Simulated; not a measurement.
# Mo3Ru: from a guess to a relaxed structure

Aim: relax a trial structure of Mo3Ru and see where it ends.

Program: an electronic-structure code. Level of theory: DFT PBE, scalar-relativistic, plane waves, PAW. These are calculated values, not measurements.

### 1 The starting structure

The structure is orthorhombic, space group Pmmm (No. 47). Conventional cell: a = 2.877 Å, b = 4.068 Å, c = 5.754 Å, α = 90.00°, β = 90.00°, γ = 90.00°. Mo (site symmetry mm2) has 8 Mo at 2.88 Å and 4 Ru at 2.88 Å as nearest neighbours. Around Mo (site symmetry mmm) lie 2 Ru at 2.88 Å and 10 Mo at 2.88 Å. Ru (site symmetry mmm) is surrounded by 10 Mo at 2.88 Å and 2 Ru at 2.88 Å.

Structure file:

```
CELL_PARAMETERS angstrom
2.87681 0.00000 0.00000
0.00000 4.06843 0.00000
0.00000 0.00000 5.75363
ATOMIC_POSITIONS crystal
Mo 0.50000 0.50000 0.25000
Mo 0.00000 0.00000 0.50000
Mo 0.50000 0.50000 0.75000
Ru 0.00000 0.00000 0.00000
```


### 2 The guess as it stands, on a coarse mesh

File input.yaml:

```yaml
crystal:
  lattice:
    - [2.87681292, 0.0, 0.0]
    - [0.0, 4.06842784, 0.0]
    - [0.0, 0.0, 5.75362583]
  atoms:
    - { symbol: Mo, position: [0.5, 0.5, 0.25] }
    - { symbol: Mo, position: [0.0, 0.0, 0.5] }
    - { symbol: Mo, position: [0.5, 0.5, 0.75] }
    - { symbol: Ru, position: [0.0, 0.0, 0.0] }
basis:
  ecutwfc: 420
kpoints:
  mp_grid: { grid: [6, 4, 4] }
hamiltonian:
  xc: pbe
scf:
  occupations: { method: gaussian, width: 0.1 }
  lower_state_search: "off"
output:
  forces: true
  stress: true
  eigenvalues: true
```

Launch:

```console
$ dft run input.yaml --threads 1 --pin off --max-ram 2560MiB --backend cpu --events-out ev --progress --plain --runs-dir out
```

The program printed (excerpt; [...] marks lines left out):

```text
Warning: RAYON_NUM_THREADS=1 ignored (pool sized by the plan → 1); use --threads N
[...]
Pseudopotentials: kind: paw
Pseudopotential: Mo, paw, valence charge 14, recommended cutoff 420 eV (normal), Mo.paw
Pseudopotential: Ru, paw, valence charge 16, recommended cutoff 420 eV (normal), Ru.paw
Functional definition: PBE
[...]
Crystal: 4 atoms, lattice volume = 67.341 Å³
Basis set: ecut = 420 eV, 1327 PW (Γ), exchange–correlation on 40×60×80 points (8 copies of the dense FFT grid, shifted against one another)
Bands: 35, of which v1, the nominal top of the filled ones, is band 29 counted from 1 (28 counted from 0)
Symmetry: 8 space group operations
Space group: Pmmm (ITA 47), of the structure as read, at distance tolerance 4.1e-5 Å
[...]
SCF converged after 6 iterations
Free energy (F): -20745.392841 eV
[...]
E sigma→0 (E₀):  -20745.381567 eV
Entropy (-TS):   -0.022547 eV (-5.637 meV/atom)
Fermi energy:    18.711825 eV
[...]
--- Forces (eV/Å), atoms counted from 1 ---
  atom   1  Mo     0.00000000     0.00000000    -0.55923399
  atom   2  Mo     0.00000000     0.00000000     0.00000000
  atom   3  Mo    -0.00000000     0.00000000     0.55923399
  atom   4  Ru    -0.00000000     0.00000000     0.00000000
[...]
--- Stress (GPa, compression-positive) ---
      -19.050455       0.000000      -0.000000
        0.000000     -18.931373       0.000000
       -0.000000       0.000000     -17.416612
  P = ⅓ Tr σ = -18.4661 GPa (-184.661 kbar)
--- Band table (eV; the first three rows and the last of 36) ---
[...]
```

Run time: 6.9 s. Hardware: 1 thread of Intel Xeon at 2.50GHz (Skylake/Cascade Lake), shared host; peak memory 0.39 GiB.

The probe gives pressure -18.5 GPa, largest force 0.56 eV/Å, gap on this mesh none (metal). A cheap, loose relaxation comes first.

### 3 Rough relaxation on the coarse mesh

input.yaml, as its differences from that of step 2:

```diff
@@ -23 +23,6 @@
   eigenvalues: true
+relax:
+  adjacent_minimum: "off"
+  f_tol: 0.04
+  max_steps: 70
+  cell: { stress_tol: 0.4 }
```

Launch:

```console
$ dft run input.yaml --threads 1 --pin off --max-ram 2560MiB --backend cpu --events-out ev --progress --plain --runs-dir out
```

The program printed:

```text
Warning: RAYON_NUM_THREADS=1 ignored (pool sized by the plan → 1); use --threads N
Engine: dft, x86_64-unknown-linux-gnu
Pseudopotentials: kind: paw
Pseudopotential: Mo, paw, valence charge 14, recommended cutoff 420 eV (normal), Mo.paw
Pseudopotential: Ru, paw, valence charge 16, recommended cutoff 420 eV (normal), Ru.paw
Functional definition: PBE
  parameter kappa = 0.804
  parameter beta = 0.06672455060314922
  exchange = pbe_x(kappa = kappa, mu = beta*pi^2/3)
  correlation = pbe_c(beta = beta)
Crystal: 4 atoms, lattice volume = 67.341 Å³
Basis set: ecut = 420 eV, 1327 PW (Γ), exchange–correlation on 40×60×80 points (8 copies of the dense FFT grid, shifted against one another)
Bands: 35, of which v1, the nominal top of the filled ones, is band 29 counted from 1 (28 counted from 0)
Symmetry: 8 space group operations
Space group: Pmmm (ITA 47), of the structure as read, at distance tolerance 4.1e-5 Å
k-points: 36 of 96
Non-local potential: Mo, projectors of the file, l = 0: 3, l = 1: 2, l = 2: 2, l = 3: 1
Non-local potential: Ru, projectors of the file, l = 0: 3, l = 1: 2, l = 2: 2, l = 3: 1
PAW form: soft (Blöchl's): semilocal exchange-correlation on the pseudo side does not see the compensation charge
PAW one-centre angular grid: Mo, 590 points (default); XC on 64 Gauss nodes
PAW one-centre angular grid: Ru, 590 points (default); XC on 64 Gauss nodes
Initial density: superposition of atomic densities (neutral atoms: chi_scale 0, normalization atom), corrected by the library's trained network
Initial wavefunctions: pseudopotential atomic-orbital guess
Functional: x = pbe(κ = 0.804, μ = 0.2195149727645171), c = pbe(β = 0.06672455060314922)
SCF iter   1: F=—  HF=-20745.392024 eV  |F-HF|=—  |Δ(HF+E_count)|=         —  Δρ=7.40e-3  dr2=1.60e-2  ethr=1.77e-3  ⟨swp⟩=4.9  Hψ=4088  notcnv=0
preconditioner: auto → Kerker (q_TF=auto, 2.661 Å⁻¹)  [metal: Δε(μ)=0.020 eV  Ē_g=3.645 eV  σ=0.100 eV  W_gap=0.11  n_scr=16 (ndim 8)  ℏωp=23.1 eV  f_vac=0.000  D(μ)=4.50/eV (n_scr^D=52)]
SCF iter   2: F=—  HF=-20745.393157 eV  |F-HF|=—  |Δ(HF+E_count)|=   1.13e-3  Δρ=3.93e-3  dr2=4.39e-3  ethr=2.76e-5  ⟨swp⟩=2.0  Hψ=2051  notcnv=0
SCF iter   3: F=—  HF=-20745.392772 eV  |F-HF|=—  |Δ(HF+E_count)|=   3.85e-4  Δρ=4.11e-4  dr2=8.64e-5  ethr=7.56e-6  ⟨swp⟩=2.0  Hψ=1653  notcnv=0
SCF iter   4: F=—  HF=-20745.392841 eV  |F-HF|=—  |Δ(HF+E_count)|=   6.90e-5  Δρ=8.66e-5  dr2=4.36e-6  ethr=1.49e-7  ⟨swp⟩=2.5  Hψ=2238  notcnv=0
SCF iter   5: F=—  HF=-20745.392841 eV  |F-HF|=—  |Δ(HF+E_count)|=   6.91e-7  Δρ=2.75e-5  dr2=3.92e-7  ethr=7.52e-9  ⟨swp⟩=2.0  Hψ=1662  notcnv=0
SCF iter   6: F=-20745.392841 eV  HF=-20745.392841 eV  |F-HF|=8.64e-9  |Δ(HF+E_count)|=   1.63e-8  Δρ=6.80e-6  dr2=2.87e-8  ethr=1.72e-10  ⟨swp⟩=6.0  Hψ=4953  notcnv=0
SCF 1 converged in 6 iterations: F = -20745.392841 eV  dr2 = 2.87e-8
relax step   1: F+E_penalty+E_count = -20745.39284051 eV  Δ(F+E_penalty+E_count) = +0.000e0 eV  max|allowed force component| = 5.592e-1 eV/Å  Δτ_max = 0.0000 Å  P = -18.466 GPa  Ω = 67.341 Å³  (6 SCF iters, dr2 threshold 1.00e-7 eV, accepted)
Crystal: 4 atoms, lattice volume = 58.272 Å³
Basis set: ecut = 420 eV, 1143 PW (Γ), exchange–correlation on 40×60×80 points (8 copies of the dense FFT grid, shifted against one another)
Initial density: handed on by an earlier stage of this run
Initial wavefunctions: those handed on with the density
iter 1 solved again at ethr=2.80e-4 eV; its pass at ethr=3.10e-3 eV (dr2=1.63e-1 eV) is discarded
SCF iter   1: F=—  HF=-20745.601726 eV  |F-HF|=—  |Δ(HF+E_count)|=         —  Δρ=1.49e-2  dr2=1.62e-1  ethr=2.80e-4  ⟨swp⟩=1.0  Hψ=7014  notcnv=0
preconditioner: auto → Kerker (q_TF=auto, 2.726 Å⁻¹)  [metal: Δε(μ)=0.009 eV  Ē_g=4.380 eV  σ=0.100 eV  W_gap=0.05  n_scr=16 (ndim 8)  ℏωp=24.8 eV  f_vac=0.000  D(μ)=4.89/eV (n_scr^D=56)]
SCF iter   2: F=—  HF=-20745.593930 eV  |F-HF|=—  |Δ(HF+E_count)|=   7.80e-3  Δρ=7.24e-3  dr2=2.86e-2  ethr=2.79e-4  ⟨swp⟩=1.1  Hψ=1264  notcnv=0
SCF iter   3: F=—  HF=-20745.593595 eV  |F-HF|=—  |Δ(HF+E_count)|=   3.35e-4  Δρ=1.38e-3  dr2=7.10e-4  ethr=4.93e-5  ⟨swp⟩=1.5  Hψ=1289  notcnv=0
SCF iter   4: F=—  HF=-20745.593608 eV  |F-HF|=—  |Δ(HF+E_count)|=   1.32e-5  Δρ=1.62e-4  dr2=2.19e-5  ethr=1.22e-6  ⟨swp⟩=2.3  Hψ=1962  notcnv=0
SCF iter   5: F=—  HF=-20745.593612 eV  |F-HF|=—  |Δ(HF+E_count)|=   4.46e-6  Δρ=3.17e-5  dr2=9.79e-7  ethr=3.78e-8  ⟨swp⟩=2.0  Hψ=1803  notcnv=0
SCF iter   6: F=-20745.593612 eV  HF=-20745.593612 eV  |F-HF|=2.83e-8  |Δ(HF+E_count)|=   1.29e-7  Δρ=9.14e-6  dr2=5.44e-8  ethr=6.90e-10  ⟨swp⟩=5.1  Hψ=4779  notcnv=0
SCF 2 converged in 6 iterations: F = -20745.593612 eV  dr2 = 5.44e-8
relax step   2: F+E_penalty+E_count = -20745.59361215 eV  Δ(F+E_penalty+E_count) = -2.008e-1 eV  max|allowed force component| = 2.804e-1 eV/Å  Δτ_max = 0.0500 Å  P = +17.221 GPa  Ω = 58.272 Å³  energy of the carried Pulay correction = +2.504e-3 eV  (6 SCF iters, dr2 threshold 4.00e-7 eV, accepted)
Crystal: 4 atoms, lattice volume = 62.298 Å³
Basis set: ecut = 420 eV, 1231 PW (Γ), exchange–correlation on 40×60×80 points (8 copies of the dense FFT grid, shifted against one another)
iter 1 solved again at ethr=1.22e-4 eV; its pass at ethr=3.10e-3 eV (dr2=7.06e-2 eV) is discarded
SCF iter   1: F=—  HF=-20745.773477 eV  |F-HF|=—  |Δ(HF+E_count)|=         —  Δρ=7.95e-3  dr2=7.02e-2  ethr=1.22e-4  ⟨swp⟩=2.0  Hψ=5928  notcnv=0
preconditioner: auto → Kerker (q_TF=auto, 2.696 Å⁻¹)  [metal: Δε(μ)=0.021 eV  Ē_g=4.041 eV  σ=0.100 eV  W_gap=0.12  n_scr=16 (ndim 8)  ℏωp=24.0 eV  f_vac=0.000  D(μ)=4.84/eV (n_scr^D=56)]
SCF iter   2: F=—  HF=-20745.770679 eV  |F-HF|=—  |Δ(HF+E_count)|=   2.80e-3  Δρ=3.59e-3  dr2=1.27e-2  ethr=1.21e-4  ⟨swp⟩=1.0  Hψ=1261  notcnv=0
SCF iter   3: F=—  HF=-20745.770435 eV  |F-HF|=—  |Δ(HF+E_count)|=   2.45e-4  Δρ=6.50e-4  dr2=1.25e-4  ethr=2.18e-5  ⟨swp⟩=1.4  Hψ=1285  notcnv=0
SCF iter   4: F=—  HF=-20745.770492 eV  |F-HF|=—  |Δ(HF+E_count)|=   5.77e-5  Δρ=8.21e-5  dr2=3.30e-6  ethr=2.15e-7  ⟨swp⟩=2.3  Hψ=2096  notcnv=0
iter 5 did not close the SCF: its close was put off for the readings that it lacked (scf_convergence_deferred on its scf_iter line)
SCF iter   5: F=-20745.770492 eV  HF=-20745.770492 eV  |F-HF|=5.61e-8  |Δ(HF+E_count)|=   9.96e-8  Δρ=1.51e-5  dr2=1.24e-7  ethr=5.69e-9  ⟨swp⟩=2.3  Hψ=2233  notcnv=0
SCF iter   6: F=-20745.770492 eV  HF=-20745.770492 eV  |F-HF|=6.29e-9  |Δ(HF+E_count)|=   1.62e-8  Δρ=4.62e-6  dr2=1.43e-8  ethr=2.14e-10  ⟨swp⟩=2.2  Hψ=4077  notcnv=0
SCF 3 converged in 6 iterations: F = -20745.770492 eV  dr2 = 1.43e-8
relax step   3: F+E_penalty+E_count = -20745.77049232 eV  Δ(F+E_penalty+E_count) = -1.769e-1 eV  max|allowed force component| = 2.186e-1 eV/Å  Δτ_max = 0.0164 Å  P = -2.147 GPa  Ω = 62.298 Å³  energy of the carried Pulay correction = +1.349e-3 eV  (6 SCF iters, dr2 threshold 4.00e-7 eV, accepted)
[... 12 lines left out ...]
relax step   4: F+E_penalty+E_count = -20745.77850605 eV  Δ(F+E_penalty+E_count) = -8.014e-3 eV  max|allowed force component| = 1.078e-1 eV/Å  Δτ_max = 0.0083 Å  P = -0.156 GPa  Ω = 61.833 Å³  energy of the carried Pulay correction = +1.479e-3 eV  (6 SCF iters, dr2 threshold 4.00e-7 eV, accepted)
[... 12 lines left out ...]
relax step   5: F+E_penalty+E_count = -20745.78371393 eV  Δ(F+E_penalty+E_count) = -5.208e-3 eV  max|allowed force component| = 1.106e-2 eV/Å  Δτ_max = 0.0102 Å  P = +0.772 GPa  Ω = 61.644 Å³  energy of the carried Pulay correction = +1.532e-3 eV  (6 SCF iters, dr2 threshold 4.00e-7 eV, accepted)
[... 11 lines left out ...]
relax step   6: F+E_penalty+E_count = -20745.78833508 eV  Δ(F+E_penalty+E_count) = -4.621e-3 eV  max|allowed force component| = 1.452e-1 eV/Å  Δτ_max = 0.0125 Å  P = +1.356 GPa  Ω = 61.542 Å³  energy of the carried Pulay correction = +1.561e-3 eV  (6 SCF iters, dr2 threshold 4.00e-7 eV, accepted)
[... 11 lines left out ...]
relax step   7: F+E_penalty+E_count = -20745.79293327 eV  Δ(F+E_penalty+E_count) = -4.598e-3 eV  max|allowed force component| = 1.044e-1 eV/Å  Δτ_max = 0.0022 Å  P = +0.488 GPa  Ω = 61.728 Å³  energy of the carried Pulay correction = +1.508e-3 eV  (6 SCF iters, dr2 threshold 4.00e-7 eV, accepted)
[... 11 lines left out ...]
relax step   8: F+E_penalty+E_count = -20745.79331580 eV  Δ(F+E_penalty+E_count) = -3.825e-4 eV  max|allowed force component| = 8.850e-2 eV/Å  Δτ_max = 0.0108 Å  P = +0.255 GPa  Ω = 61.756 Å³  energy of the carried Pulay correction = +1.500e-3 eV  (6 SCF iters, dr2 threshold 4.00e-7 eV, accepted)
[... 12 lines left out ...]
relax step   9: F+E_penalty+E_count = -20745.79389947 eV  Δ(F+E_penalty+E_count) = -5.837e-4 eV  max|allowed force component| = 5.709e-4 eV/Å  Δτ_max = 0.0050 Å  P = +0.049 GPa  Ω = 61.816 Å³  energy of the carried Pulay correction = +1.484e-3 eV  (6 SCF iters, dr2 threshold 4.00e-7 eV, accepted)
Basis set: ecut = 420 eV, 1227 PW (Γ), exchange–correlation on 40×54×80 points (8 copies of the dense FFT grid, shifted against one another)
Initial wavefunctions: pseudopotential atomic-orbital guess (no wavefunctions were taken with the density)
iter 1 solved again at ethr=6.43e-8 eV; its pass at ethr=3.10e-3 eV (dr2=3.73e-5 eV) is discarded
SCF iter   1: F=—  HF=-20745.792223 eV  |F-HF|=—  |Δ(HF+E_count)|=         —  Δρ=2.21e-4  dr2=4.35e-6  ethr=6.43e-8  ⟨swp⟩=3.0  Hψ=7809  notcnv=0
preconditioner: auto → Kerker (q_TF=auto, 2.699 Å⁻¹)  [metal: Δε(μ)=0.030 eV  Ē_g=4.091 eV  σ=0.100 eV  W_gap=0.17  n_scr=16 (ndim 8)  ℏωp=24.1 eV  f_vac=0.000  D(μ)=4.70/eV (n_scr^D=56)]
SCF iter   2: F=—  HF=-20745.792202 eV  |F-HF|=—  |Δ(HF+E_count)|=   2.08e-5  Δρ=1.16e-4  dr2=1.13e-6  ethr=7.50e-9  ⟨swp⟩=1.0  Hψ=1260  notcnv=0
SCF iter   3: F=—  HF=-20745.792203 eV  |F-HF|=—  |Δ(HF+E_count)|=   7.40e-7  Δρ=6.94e-6  dr2=8.53e-9  ethr=1.96e-9  ⟨swp⟩=2.0  Hψ=2251  notcnv=0
iter 4 did not close the SCF: its close was put off for the readings that it lacked (scf_convergence_deferred on its scf_iter line)
SCF iter   4: F=-20745.792203 eV  HF=-20745.792203 eV  |F-HF|=1.09e-11  |Δ(HF+E_count)|=   5.20e-9  Δρ=1.12e-6  dr2=3.19e-10  ethr=1.47e-11  ⟨swp⟩=2.1  Hψ=1739  notcnv=0
iter 5 did not close the SCF: its close was put off for the readings that it lacked (scf_convergence_deferred on its scf_iter line)
SCF iter   5: F=-20745.792203 eV  HF=-20745.792203 eV  |F-HF|=0.00e0  |Δ(HF+E_count)|=  5.82e-11  Δρ=2.42e-7  dr2=1.94e-11  ethr=1.00e-12  ⟨swp⟩=2.5  Hψ=1934  notcnv=0
SCF iter   6: F=-20745.792203 eV  HF=-20745.792203 eV  |F-HF|=3.64e-12  |Δ(HF+E_count)|=    0.00e0  Δρ=2.88e-8  dr2=3.37e-13  ethr=1.00e-12  ⟨swp⟩=1.8  Hψ=2772  notcnv=0
SCF 10 converged in 6 iterations: F = -20745.792203 eV  dr2 = 3.37e-13
relax step  10: F+E_penalty+E_count = -20745.79220319 eV  Δ(F+E_penalty+E_count) = +1.696e-3 eV  max|allowed force component| = 3.936e-4 eV/Å  Δτ_max = 0.0000 Å  P = +0.062 GPa  Ω = 61.816 Å³  stress off target by 7.42e-2 GPa  SCF on the basis re-selected at this cell (its energy is not comparable with the rows above)  (6 SCF iters)
basis re-selected at this cell: Δ(F+E_penalty+E_count) = +1.696e-3 eV, ΔP = +0.013 GPa vs the last step (what re-selecting the basis moved, of the pressure what is left beyond the Pulay correction that the steps carried, after the strain that the cell walked since its last selection, with what the two solves' SCF thresholds leave and, on support functions, any second-order correction that the steps lacked; it is no measure of the basis error at this ecutwfc). The dense FFT grid was sized anew with the basis: this SCF ran on 20×27×40 points, the steps before it on 20×30×40, so part of this shift can come from that change (see relax.cell in the input reference). This SCF's stress stands 7.42e-2 GPa from its target on what of the cell is left free (relax.cell.stress_tol is 4.00e-1 GPa) and its largest allowed force component is 3.94e-4 eV/Å (relax.f_tol is 4.00e-2 eV/Å): within both
SCF converged after 6 iterations
Free energy (F): -20745.792203 eV
Harris-Foulkes:  -20745.792203 eV  (|F-HF|=3.64e-12)
Internal energy: -20745.768693 eV  (E = F + TS)
E sigma→0 (E₀):  -20745.780448 eV
Entropy (-TS):   -0.023511 eV (-5.878 meV/atom)
Fermi energy:    20.748713 eV
--- Per-component energies (eV) ---
  E_band       = -250.665339
  E_kinetic    = 1836.349142
  E_local      = -3785.674939  (includes V_loc(G=0)·N_el)
  E_nonlocal   = 772.030128
  E_hartree    = 1252.956468
  E_xc         = -740.466652
  E_vxc        = -925.513006  (∫ρ·V_xc dr)
  E_paw        = -13064.658450  (= ΣΔE_a)
  E_vpaw       = -653.769556  (= ΣTr[D̂ρ^β])
  E_aug_tail   = -0.000040  (compensation charges beyond the density's cutoff)
  E_ewald      = -7016.304350
  E_smearing   = -0.023511  (= −TS)
  E_closure    = 0.000000  (closes the sum)
  Σ components = -20745.792203   (vs F -20745.792203, Δ=0.00e0)
--- Forces (eV/Å), atoms counted from 1 ---
  atom   1  Mo     0.00000000     0.00000000    -0.00039359
  atom   2  Mo     0.00000000    -0.00000000     0.00000000
  atom   3  Mo     0.00000000    -0.00000000     0.00039359
  atom   4  Ru     0.00000000     0.00000000     0.00000000
  max |Σ_I F_I| component: 0.00e0 eV/Å
--- Stress (GPa, compression-positive) ---
        0.074222      -0.000000      -0.000000
       -0.000000       0.060692      -0.000000
       -0.000000      -0.000000       0.051518
  P = ⅓ Tr σ = 0.0621 GPa (0.621 kbar)
--- Band table (eV; the first three rows and the last of 36) ---
  k-point 0: bands = ["-51.6909", "-40.0800", "-39.9319", "-39.8570", "-21.7445", "-21.6707", "-21.4182", "-14.4828", "-14.4689", "-14.0780", "-14.0405", "-13.6450", "-13.6442", "-13.6137", "-13.4749", "-13.3616", "13.7813", "15.4764", "16.1162", "17.4021", "17.6660", "18.1375", "18.4154", "18.5056", "18.7821", "19.3432", "19.4452", "19.6832", "20.4887", "21.6392", "21.8841", "21.9642", "22.6566", "22.7883", "24.2808"]
  k-point 1: bands = ["-51.6909", "-40.0655", "-39.9593", "-39.8442", "-21.7445", "-21.6681", "-21.4182", "-14.4765", "-14.3976", "-14.0617", "-14.0569", "-13.7161", "-13.6343", "-13.6342", "-13.4962", "-13.3510", "14.1896", "15.7608", "16.4109", "16.6000", "17.2474", "18.1563", "18.1846", "18.8306", "19.2154", "19.4210", "19.5486", "19.7646", "20.5832", "21.5333", "21.8594", "21.8800", "22.2709", "22.5754", "23.2992"]
  k-point 2: bands = ["-51.6909", "-40.0417", "-39.9924", "-39.8352", "-21.7444", "-21.6654", "-21.4182", "-14.4698", "-14.3176", "-14.0731", "-13.9623", "-13.9103", "-13.6247", "-13.6206", "-13.5186", "-13.3424", "15.1415", "15.3966", "16.1825", "16.6964", "17.2039", "17.4655", "18.3721", "18.6473", "19.4165", "19.8653", "19.8677", "20.4196", "20.5356", "20.6984", "21.2268", "21.8974", "22.0011", "22.9581", "23.1034"]
  k-point 35: bands = ["-51.6390", "-39.8720", "-39.8360", "-39.7999", "-21.9231", "-21.6910", "-21.6123", "-14.6475", "-14.6370", "-14.4995", "-14.1019", "-13.9763", "-13.8909", "-13.8527", "-13.7752", "-13.7615", "16.7431", "16.8492", "17.2084", "17.2268", "17.5767", "17.7255", "18.0608", "18.1443", "19.3063", "19.6119", "19.7922", "20.1846", "20.3318", "20.8471", "21.2076", "21.3789", "22.7615", "24.0598", "24.6103"]
--- Relaxed structure (9 steps of the walk, 9 accepted, 1 SCFs on fresh bases) ---
  F+E_penalty+E_count = -20745.79220319 eV   max|allowed force component| = 3.936e-4 eV/Å   (the final SCF, on the basis selected at the relaxed cell)
  cell:  # Å, volume = 61.8163 Å³
    - [2.713347913566754, -2.723676250867996e-33, 3.575034499995773e-33]
    - [-3.85185988603603e-33, 4.033960241120406, -9.027796607896947e-34]
    - [3.880806693638723e-33, -1.2767232403753842e-33, 5.647622844595607]
  atoms:
    - { symbol: Mo, position: [0.5, 0.5000000000000001, 0.2401576372043248] }
    - { symbol: Mo, position: [-6.41426019936586e-33, -2.1382117680737565e-50, 0.5] }
    - { symbol: Mo, position: [0.5, 0.5000000000000001, 0.7598423627956753] }
    - { symbol: Ru, position: [3.0437850179649177e-33, -2.635550067245798e-82, -1.8371236427865476e-55] }
```

It took 83 s on 1 thread of Intel Xeon at 2.50GHz (Skylake/Cascade Lake), shared host; peak memory 0.41 GiB.

Step by step:

| step | E - E(step 1) (eV/cell) | largest force component (eV/Å) | pressure (GPa) | volume (Å³) |
| --- | --- | --- | --- | --- |
| 1 | 0.0000 | 0.5592 | -18.47 | 67.34 |
| 2 | -0.2008 | 0.2804 | 17.22 | 58.27 |
| 3 | -0.3777 | 0.2186 | -2.15 | 62.30 |
| 4 | -0.3857 | 0.1078 | -0.16 | 61.83 |
| 5 | -0.3909 | 0.0111 | 0.77 | 61.64 |
| 6 | -0.3955 | 0.1452 | 1.36 | 61.54 |
| 7 | -0.4001 | 0.1044 | 0.49 | 61.73 |
| 8 | -0.4005 | 0.0885 | 0.26 | 61.76 |
| 9 | -0.4011 | 0.0006 | 0.05 | 61.82 |
| 10 | -0.3994 | 0.0004 | 0.06 | 61.82 |

Step 1 is the start. Step 10 repeats the geometry before it on a plane-wave basis chosen anew for that cell, so its energy need not be comparable with the rows above.

|  | before | after | change |
| --- | --- | --- | --- |
| a (Å) | 2.877 | 2.713 | -5.7 % |
| b (Å) | 4.068 | 4.034 | -0.8 % |
| c (Å) | 5.754 | 5.648 | -1.8 % |
| volume (Å³/atom) | 16.84 | 15.45 | -8.2 % |
| shortest distance (Å) | 2.877 | 2.713 | -5.7 % |
| space group (0.01 Å) | Pmmm | Pmmm | same |

Forces and stress were held to the start's 8 operations: a distortion of lower symmetry was not tested.

(Continued in part 2 of 4.)
